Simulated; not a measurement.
# SrCo2As2 (I4/mmm): energies of magnetic orders

One table from this session's results is given with a row withheld; the runs are named, their logs left out.

Computed with an electronic-structure code (DFT r²SCAN, scalar-relativistic, plane waves, PAW, unless a step's input says otherwise).

### Starting point

The structure is tetragonal, space group I4/mmm (No. 139). Conventional cell: a = 3.980 Å, b = 3.980 Å, c = 11.422 Å, α = 90.00°, β = 90.00°, γ = 90.00°. Sr (site symmetry 4/mmm) has 8 As at 3.28 Å and 8 Co at 3.48 Å as nearest neighbours. Co (site symmetry -4m2) has 4 As at 2.31 Å as nearest neighbours. As (site symmetry 4mm) is surrounded by 4 Co at 2.31 Å and 4 Sr at 3.28 Å.

Structure file:

```xyz
5
Lattice="-1.9898 1.9898 5.7110 1.9898 -1.9898 5.7110 1.9898 1.9898 -5.7110" Properties=species:S:1:pos:R:3 pbc="T T T"
Sr    0.0000    0.0000    0.0000
Co    0.0000    1.9898    2.8555
Co    1.9898    0.0000    2.8555
As    0.0000    0.0000    4.0201
As    0.0000    0.0000    7.4019
```

This cell comes from an earlier session at r²SCAN: 18.090 Å³/atom at 0.05 GPa, on a 14×14×14 mesh.

The first run:

input.yaml reads:

```yaml
crystal:
  lattice:
    - [-1.9898408332, 1.9898408332, 5.7109764579]
    - [1.9898408332, -1.9898408332, 5.7109764579]
    - [1.9898408332, 1.9898408332, -5.7109764579]
  atoms:
    - { symbol: Sr, position: [0.0, 0.0, 0.0] }
    - { symbol: Co, position: [0.75, 0.25, 0.5], spin: 1.5 }
    - { symbol: Co, position: [0.25, 0.75, 0.5], spin: -1.5 }
    - { symbol: As, position: [0.3519589328, 0.3519589328, 0.0] }
    - { symbol: As, position: [0.6480410672, 0.6480410672, 0.0] }
basis:
  ecutwfc: 500
  ecutrho_ratio: 4
kpoints:
  mp_grid: { grid: [14, 14, 14] }
hamiltonian:
  xc: r2scan
scf:
  occupations: { method: gaussian, width: 0.05 }
  lower_state_search: "off"
output:
  forces: true
  stress: true
  eigenvalues: true
  populations: true
magnetization:
  spin_polarized: true
```

Launch:

```
> dft run input.yaml --threads 2 --pin off --max-ram 5120MiB --backend cpu --events-out ev --progress --plain --runs-dir out
```

Among the steps run: Antiferromagnetic, in the cell as typed; Ferromagnetic, larger cell; Antiferromagnetic, propagation vector (1, 1, 1).

One of the session's tables, all rows but one given; the rest of the session is left out.

```
                                              order  above the lowest (meV/atom)  largest moment (μB)  pressure (GPa)
                                      ferromagnetic                          0.0                 0.73             0.1
            antiferromagnetic, in the cell as typed                         41.5                 0.69             0.3
antiferromagnetic, propagation vector (1, 1, 1) (1)                            ?                    ?               ?
antiferromagnetic, propagation vector (1, 1, 1) (2)                          2.4                 0.68             0.0
```

**Question.** Estimate the row for antiferromagnetic, propagation vector (1, 1, 1) (1).

**Answer.** above the lowest (meV/atom): 44.4; largest moment (μB): 0.65; pressure (GPa): 0.2. In the column «above the lowest (meV/atom)» it is the highest.

The first row is the run of the earlier session that started with parallel moments (-4710.0859 eV/atom). A larger cell is measured against the parallel state in that same cell where that was run, so that mesh errors cancel.

The work goes on in this order: antiferromagnetic, propagation vector (1, 1, 1) (2), as the task asked, though it isn't the lowest.

Limits of these values: Only these orders were tried, at zero temperature; the one found in experiment may not be among them. Warnings in the runs' records: stability check not made.

Wall times, where recorded: r2SCAN single point (4 runs, 5 to 10 atoms), 65 s to 8.2 min each; r2SCAN fixed-volume relaxation (5 atoms), 11 min. They ran on 2 threads of Intel Xeon 6975P-C (Granite Rapids) or Intel Xeon Platinum 8259CL (Skylake/Cascade Lake). The times give a sense of scale, and aren't a controlled comparison. The hosts were shared with other jobs. The program was a development build.
